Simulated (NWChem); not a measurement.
Species: C3H3Br; SMILES C(=C)=CBr

Results from NWChem. Pople sets run with spherical d functions. Coordinates come from a PBE-D3(BJ)/def2-SVP optimisation. Level: M06-2X/6-31G* with SMD (1 M gas to 1 M solution), gas-phase geometry.

For solvent water:

```
Property                                     Result
-------------------------------------------  ------
solvation free energy (kcal/mol)               -0.7
cavity-dispersion-structure term (kcal/mol)     2.6
```

**Question.** How do the values read with solvent ethanol instead?

**Answer.** 
- solvation free energy (kcal/mol) = -3.9
- cavity-dispersion-structure term (kcal/mol) = -0.6
